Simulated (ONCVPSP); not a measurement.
**Cobalt: generating and testing an ONCV potential**

Aim: build the potential from the settings below, then test how well it stands in for the atom: other configurations, scattering, ghost states and the plane-wave cutoff that it needs.

Program: ONCVPSP 4.0.1.1 (patched build). Reference atom: PBEsol, scalar-relativistic, spherical and spin-unpolarised. All values are calculated.

## Step 1: The atom and the settings

Typed settings, in words:

| Property | Result |
| --- | --- |
| element | cobalt (Co, Z = 27) |
| type | optimised norm-conserving Vanderbilt (ONCV) |
| frozen core | [Ne] |
| valence charge | 17 |
| reference configuration | 3s2 3p6 3d8 4s1 |
| partial waves | 3s+4s: rc 1.20 bohr, ncon 4, nbas 7, qcut 9 1/bohr, 3 projectors, debl 2.4 Ha; 3p: rc 0.85 bohr, ncon 5, nbas 9, qcut 10.2 1/bohr, 2 projectors, debl 3.5 Ha; 3d: rc 0.85 bohr, ncon 4, nbas 8, qcut 19.3 1/bohr, local |
| local potential | the d channel |
| core correction | polynomial model core, fcfact 0.45 |

## Step 2: Generating the potential

File Co.dat:

```
# ATOM AND REFERENCE CONFIGURATION
# atsym  z   nc   nv     iexc    psfile
  Co 27.00    3    4  -116133      upf
#
#   n    l    f
    1    0    2.00
    2    0    2.00
    2    1    6.00
    3    0    2.00
    3    1    6.00
    3    2    8.00
    4    0    1.00
#
# PSEUDOPOTENTIAL AND OPTIMIZATION
# lmax
    2
#
#   l,   rc,      ep,       ncon, nbas, qcut
    0    1.20    0.00    4    7    9.00
    1    0.85    0.00    5    9   10.20
    2    0.85    0.00    4    8   19.30
#
# LOCAL POTENTIAL
# lloc, lpopt,  rc(5),   dvloc0
    2    5    0.85    0.00
#
# VANDERBILT-KLEINMAN-BYLANDER PROJECTORs
# l, nproj, debl
    0    3    2.40
    1    2    3.50
    2    0    1.80
#
# MODEL CORE CHARGE
# icmod, fcfact, rcfact
    1    0.45    0.00
#
# LOG DERIVATIVE ANALYSIS
# epsh1, epsh2, depsh
   -5.00    5.00    0.04
#
# OUTPUT GRID
# rlmax, drl
    6.00    0.01
#
# TEST CONFIGURATIONS
# ncnf
    4
# nvcnf
#   n    l    f
    4
    3    0    2.00
    3    1    6.00
    3    2    7.00
    4    0    2.00
#
    4
    3    0    2.00
    3    1    6.00
    3    2    7.00
    4    0    1.00
#
    4
    3    0    2.00
    3    1    6.00
    3    2    7.00
    4    0    0.00
#
    5
    3    0    2.00
    3    1    6.00
    3    2    7.00
    4    0    0.00
    4    1    1.00
#
```

Launch:

```console
$ oncvpsp.x < Co.dat > Co.out
```

Output in Co.out (without the consistency checks and plot data):

```text
ONCVPSP  (Optimized Norm-Conservinng Vanderbilt PSeudopotential)
scalar-relativistic version 4.0.1.1, modified

#   n    l    f        energy (Ha)
    1    0    2.00    -2.7859023E+02
    2    0    2.00    -3.2808403E+01
    2    1    6.00    -2.8083783E+01
    3    0    2.00    -3.5770478E+00
    3    1    6.00    -2.2359677E+00
    3    2    8.00    -1.5646186E-01
    4    0    1.00    -1.6090439E-01

Reference configufation results
  iterations    37
  all-electron total energy (Ha)   -1.39194663D+03

Begin loop to  construct optimized pseudo wave functions
and semi-local pseudopoentials for all angular momenta

   Wellstate for l =  0  n =  5
     eigenvalue =   2.2391
     asymptotic potential =   2.7391
     half-point radius =  2.6255

Calculating optimized projector #   1

 for l=   0

    Fraction of norm inside rc  0.915895
    Optimizing pswf for qcut=   8.99 a_B^-1,  ecut=  40.40 Ha
    Residual kinetic energy error=  5.59D-05 Ha

    Energy error per electron        Cutoff
         Ha          eV             Ha
         0.01000     0.27211       23.53
         0.00100     0.02721       32.32
         0.00010     0.00272       38.62
         0.00001     0.00027       82.00

Calculating optimized projector #   2

 for l=   0

    Fraction of norm inside rc  0.027557
    Optimizing pswf for qcut=   8.99 a_B^-1,  ecut=  40.40 Ha
    Residual kinetic energy error=  2.17D-05 Ha

    Energy error per electron        Cutoff
         Ha          eV             Ha
         0.01000     0.27211        7.68
         0.00100     0.02721       26.38
         0.00010     0.00272       35.44
         0.00001     0.00027       50.53

Calculating optimized projector #   3

 for l=   0

    Fraction of norm inside rc  0.063943
    Optimizing pswf for qcut=   8.99 a_B^-1,  ecut=  40.40 Ha
    Residual kinetic energy error=  1.32D-04 Ha

    Energy error per electron        Cutoff
         Ha          eV             Ha
         0.01000     0.27211       21.35
         0.00100     0.02721       33.38
         0.00010     0.00272       41.70
         0.00001     0.00027       68.29

   Wellstate for l =  1  n =  5
     eigenvalue =   1.2640
     asymptotic potential =   1.7640
     half-point radius =  3.8513

Calculating optimized projector #   1

 for l=   1

    Fraction of norm inside rc  0.593361
    Optimizing pswf for qcut=  10.21 a_B^-1,  ecut=  52.16 Ha
    Residual kinetic energy error=  1.72D-03 Ha

    Energy error per electron        Cutoff
         Ha          eV             Ha
         0.01000     0.27211       27.31
         0.00100     0.02721       84.76
         0.00010     0.00272      318.01
         0.00001     0.00027      370.54

Calculating optimized projector #   2

 for l=   1

    Fraction of norm inside rc  0.031929
    Optimizing pswf for qcut=  10.21 a_B^-1,  ecut=  52.16 Ha
    Residual kinetic energy error=  1.65D-04 Ha

    Energy error per electron        Cutoff
         Ha          eV             Ha
         0.01000     0.27211       21.38
         0.00100     0.02721       29.24
         0.00010     0.00272       60.04
         0.00001     0.00027      274.26

Calculating optimized projector #   1

 for l=   2

    Fraction of norm inside rc  0.409866
    Optimizing pswf for qcut=  19.30 a_B^-1,  ecut= 186.20 Ha
    Residual kinetic energy error=  1.26D-05 Ha

    Energy error per electron        Cutoff
         Ha          eV             Ha
         0.01000     0.27211      103.74
         0.00100     0.02721      129.03
         0.00010     0.00272      150.07
         0.00001     0.00027      323.36

Construct Vanderbilt / Kleinmman-Bylander projectors

B matrix Hermiticity error, ll=   0
   1   2    3.1547E-04
   1   3   -7.7046E-04
   2   3    8.2938E-05

  Orthonormal projector coefficients  4.4654E+01  1.1397E+01  1.6547E+00

B matrix Hermiticity error, ll=   1
   1   2   -3.8683E-04

  Orthonormal projector coefficients  3.0753E+01  1.0954E+01

Model core correction analysis
  based on d2Exc/dn_idn_j

d2excae - all-electron derivatives

   -4.108637D-02   -3.767923D-02   -2.447943D-02   -1.093082D-03
   -3.779972D-02   -3.561739D-02   -2.332395D-02   -9.576846D-04
   -2.491546D-02   -2.369278D-02   -1.743860D-02   -5.923004D-04
   -1.254232D-03   -1.140373D-03   -7.601487D-04   -4.909382D-05

d2excps - pseudofunction derivatives with no core correction

   -4.594018D-02   -3.914209D-02   -2.761137D-02   -1.436919D-03
   -3.926284D-02   -3.735417D-02   -2.616004D-02   -1.021308D-03
   -2.804766D-02   -2.652885D-02   -1.921416D-02   -7.318939D-04
   -1.598075D-03   -1.203963D-03   -8.997660D-04   -6.918945D-05

rms 2nd derivative error    2.091644E-03

Polynomial model core charge

d2excps - pseudofunction derivatives with core correction

   -3.774474D-02   -3.635064D-02   -2.531568D-02   -9.738886D-04
   -3.647085D-02   -3.591445D-02   -2.476134D-02   -8.632540D-04
   -2.575148D-02   -2.513014D-02   -1.789787D-02   -6.064057D-04
   -1.134976D-03   -1.045898D-03   -7.742680D-04   -4.323764D-05

rms 2nd derivative error    1.133960E-03

Pseudoatom total energy -145.895011

Diagnostic tests using Vanderbilt-Kleinman-Bylander pseudopotentials
  1 or more projectors used as specified by nproj input data

   l    rcore       rmatch      e in        delta e   norm test  slope test

   0   1.2068812   1.2435247  -3.5770478   0.0000023   1.0001993   1.0001937
   0   1.2068812   1.2435247  -0.1609044   0.0000053   1.0000563   1.0000483
   0   1.2068812   1.2435247   2.2390956   0.0000994   1.0003757   1.0003757

   1   0.8530640   0.8789649  -2.2359677  -0.0000455   1.0001737   1.0002474
   1   0.8530640   0.8789649   1.2640323   0.0000515   1.0005155   1.0005155

   2   0.8530640   0.8789649  -0.1564619   0.0000249   1.0000168   0.9999835

 Testing for bound ghosts
   n   l    E NL Schr. Eq   E Basis Diag.   E Cutoff

   1   0       -3.577046       -3.577031    181.02
   2   0       -0.160899        0.073978    181.02

   2   1       -2.236013       -2.230582    542.13

 Testing for highly-localized positive-energy ghosts
       l    <radius>/rc     E Basis Diag.   E Cutoff

       0        0.436564       20.360826    181.02  WARNING - GHOST(+)

Test configuration 0

   n   l     f        eae           eps        diff
   1   0  2.0000 -278.59022778
   2   0  2.0000  -32.80840336
   2   1  6.0000  -28.08378250
   3   0  2.0000   -3.57704780   -3.57704551    2.28D-06
   3   1  6.0000   -2.23596774   -2.23601320   -4.55D-05
   3   2  8.0000   -0.15646186   -0.15643699    2.49D-05
   4   0  1.0000   -0.16090439   -0.16089909    5.30D-06

    Total energies and differences
      AE_ref= -1.39194663D+03  AE_tst= -1.39194663D+03  dif=  0.00D+00
      PS_ref= -1.45895011D+02  PS_tst= -1.45895011D+02  dif=  3.41D-13
      PSP excitation error= -3.41D-13

Test configuration 1

   n   l     f        eae           eps        diff
   1   0  2.0000 -278.76397181
   2   0  2.0000  -33.00363803
   2   1  6.0000  -28.27691133
   3   0  2.0000   -3.75348965   -3.75439183   -9.02D-04
   3   1  6.0000   -2.40746673   -2.40806141   -5.95D-04
   3   2  7.0000   -0.30244096   -0.30232433    1.17D-04
   4   0  2.0000   -0.20173199   -0.20176261   -3.06D-05

    Total energies and differences
      AE_ref= -1.39194663D+03  AE_tst= -1.39190198D+03  dif=  4.47D-02
      PS_ref= -1.45895011D+02  PS_tst= -1.45850481D+02  dif=  4.45D-02
      PSP excitation error=  1.21D-04

Test configuration 2

   n   l     f        eae           eps        diff
   1   0  2.0000 -279.09026526
   2   0  2.0000  -33.32272460
   2   1  6.0000  -28.59660549
   3   0  2.0000   -4.07783580   -4.07852244   -6.87D-04
   3   1  6.0000   -2.73232393   -2.73279185   -4.68D-04
   3   2  7.0000   -0.62431928   -0.62427366    4.56D-05
   4   0  1.0000   -0.46887389   -0.46890167   -2.78D-05

    Total energies and differences
      AE_ref= -1.39194663D+03  AE_tst= -1.39156955D+03  dif=  3.77D-01
      PS_ref= -1.45895011D+02  PS_tst= -1.45517985D+02  dif=  3.77D-01
      PSP excitation error=  5.62D-05

Test configuration 3

   n   l     f        eae           eps        diff
   1   0  2.0000 -279.46978424
   2   0  2.0000  -33.69111342
   2   1  6.0000  -28.96592460
   3   0  2.0000   -4.45274465   -4.45319172   -4.47D-04
   3   1  6.0000   -3.10755214   -3.10784105   -2.89D-04
   3   2  7.0000   -0.99352301   -0.99359841   -7.54D-05

    Total energies and differences
      AE_ref= -1.39194663D+03  AE_tst= -1.39095592D+03  dif=  9.91D-01
      PS_ref= -1.45895011D+02  PS_tst= -1.44904286D+02  dif=  9.91D-01
      PSP excitation error= -1.40D-05

Test configuration 4

   n   l     f        eae           eps        diff
   1   0  2.0000 -279.14774825
   2   0  2.0000  -33.37681311
   2   1  6.0000  -28.65082264
   3   0  2.0000   -4.13549872   -4.13624172   -7.43D-04
   3   1  6.0000   -2.78999620   -2.79044436   -4.48D-04
   3   2  7.0000   -0.67931620   -0.67933811   -2.19D-05
   4   1  1.0000   -0.30269972   -0.30269804    1.68D-06

    Total energies and differences
      AE_ref= -1.39194663D+03  AE_tst= -1.39137132D+03  dif=  5.75D-01
      PS_ref= -1.45895011D+02  PS_tst= -1.45319717D+02  dif=  5.75D-01
      PSP excitation error=  2.33D-05
```

Run time: 3.5 s. Hardware: 1 thread of Intel Xeon 6975P-C, shared host.

Partial waves on a coarse radial grid (AE all-electron, PS pseudo):

```tsv
r (bohr)	3s AE	3s PS
0.060	0.1533	0.1397
0.120	-0.4754	0.2793
0.180	-0.6713	0.4181
0.240	-0.4756	0.5547
0.300	-0.0931	0.6864
0.360	0.3191	0.8098
0.420	0.6778	0.9207
0.480	0.9496	1.0148
0.540	1.1303	1.0881
0.600	1.2305	1.1378
0.660	1.2650	1.1619
0.720	1.2510	1.1604
0.780	1.2028	1.1348
0.840	1.1324	1.0881
0.900	1.0492	1.0242
0.960	0.9599	0.9482
1.020	0.8693	0.8651
1.080	0.7810	0.7799
1.140	0.6970	0.6968
1.200	0.6186	0.6185
1.260	0.5465	0.5464
1.320	0.4809	0.4808
1.380	0.4218	0.4217
1.440	0.3689	0.3689
1.500	0.3219	0.3218
1.560	0.2803	0.2802
```

Densities times 4π (e/bohr³); a dash where the program caps the true core:

```tsv
r (bohr)	pseudo valence	true core	model core
0.060	12.33	–	548.3
0.180	25.25	–	435.3
0.300	49.51	214	180.7
0.420	60.65	33.1	33.1
0.540	53.98	4.666	4.666
0.660	40.94	0.6303	0.6303
0.780	27.82	0.08439	0.08439
0.900	17.73	0.01127	0.01127
1.020	10.97	0.001516	0.001516
1.140	6.755	0.0002071	0.0002071
1.260	4.221	2.863e-05	2.863e-05
1.380	2.706	3.997e-06	3.997e-06
1.500	1.789	5.656e-07	5.656e-07
```

## Step 3: Transferability, from the output's test configurations

Excitation and ionisation energies from 3s2 3p6 3d8 4s1, with the error of the potential.

```tsv
valence configuration	charge	ΔE all-electron (eV)	error AE − PS (meV)
3s2 3p6 3d7 4s2	0	1.215	+3.3
3s2 3p6 3d7 4s1	+1	10.261	+1.5
3s2 3p6 3d7 4s0	+2	26.959	-0.4
3s2 3p6 3d7 4s0 4p1	+1	15.655	+0.6
```

## Step 4: Scattering by logarithmic derivatives

Taken from the files of the generation run. The phase is arctan(r·R′/R) of the radial function R, unwrapped, with energies in Ha. A pole is an energy at which the radial function vanishes at the test radius. The pseudo phase is shifted by a multiple of π to meet the all-electron one at the reference energy. Levels narrower than the energy grid can be missing from the poles. The last column is the largest difference on the grid between −0.5 and +0.5 Ha.

| channel | radius (bohr) | reference (Ha) | poles AE | poles PS | window around the reference with phases within 0.05 rad (Ha) | largest difference near zero (rad) |
| --- | --- | --- | --- | --- | --- | --- |
| s | 1.22 | -0.16 | -2.60 | -2.60 | the whole range | 0.000 |
| p | 0.86 | -2.24 | 3.45 | 3.45 | the whole range | 0.000 |
| d | 0.86 | -0.16 | 4.21 | 4.39 | the whole range | 0.000 |

Phases (rad) along the scan:

```tsv
E (Ha)	d AE	d PS	s AE	s PS
-4.96	0.886	0.893	0.405	0.405
-4.48	0.813	0.821	-0.342	-0.342
-4.00	0.721	0.729	-1.005	-1.005
-3.52	0.602	0.611	-1.320	-1.320
-3.04	0.447	0.456	-1.480	-1.480
-2.56	0.248	0.257	-1.578	-1.578
-2.08	0.004	0.011	-1.649	-1.649
-1.60	-0.268	-0.263	-1.706	-1.706
-1.12	-0.532	-0.530	-1.757	-1.757
-0.64	-0.759	-0.758	-1.807	-1.807
-0.16	-0.940	-0.940	-1.861	-1.861
0.32	-1.080	-1.080	-1.921	-1.921
0.80	-1.189	-1.188	-1.994	-1.994
1.28	-1.276	-1.274	-2.088	-2.088
1.76	-1.345	-1.342	-2.216	-2.216
2.24	-1.403	-1.399	-2.400	-2.400
2.72	-1.452	-1.446	-2.671	-2.671
3.20	-1.495	-1.487	-3.043	-3.043
3.68	-1.533	-1.524	-3.451	-3.451
4.16	-1.568	-1.556	-3.788	-3.788
4.64	-1.600	-1.586	-4.023	-4.022
```

## Step 5: Convergence and ghost test

From the same output: the cutoffs (Ha) at which the residual kinetic energy of the hardest occupied pseudo-wave falls to 1 and 0.1 mHa per electron are 129 Ha and 318 Ha.

The program's own ghost test: no bound ghost flagged; GHOST(+) flagged for s at 554.0 eV.

Cutoff (Ha) at which the first wave of each channel reaches a given error (Ha per electron):

```tsv
error	s	p	d
1.0e-02	23.5	27.3	103.7
3.2e-03	28.3	32.6	117.3
1.0e-03	32.3	84.8	129.0
3.2e-04	35.4	231.1	139.9
1.0e-04	38.6	318.0	150.1
3.2e-05	52.5	348.7	161.0
1.0e-05	82.0	370.5	323.4
```

## Step 6: What came out

```
                                                quantity                          value
  cutoffs for 1 and 0.1 mHa per electron, occupied waves              129 Ha and 318 Ha
                                            bound ghosts                     none found
                                          GHOST(+) flags                    s at 554 eV
                            largest test error (AE − PS)  +3.3 meV, for 3s2 3p6 3d7 4s2
largest phase difference near zero energy, channels read                      0.000 rad
 rms error of d²Exc/dn², without and with the model core              2.09 and 1.13 mHa
```

The worst unpolarised test, 3s2 3p6 3d7 4s2, is off by 3.3 meV on 1.2 eV; by total energies transferability rates as very good. By its cutoff, 129 Ha for the looser tolerance, it is very hard. At the looser tolerance the 3d wave is the slowest; 3p needs 85 Ha. The program's ghost test flags no bound state. Near zero energy the phases of the channels with partial waves agree within 0.001 rad. The program also flags highly localised states, GHOST(+) (s). These are tests on the free atom; a crystal test is still owed.
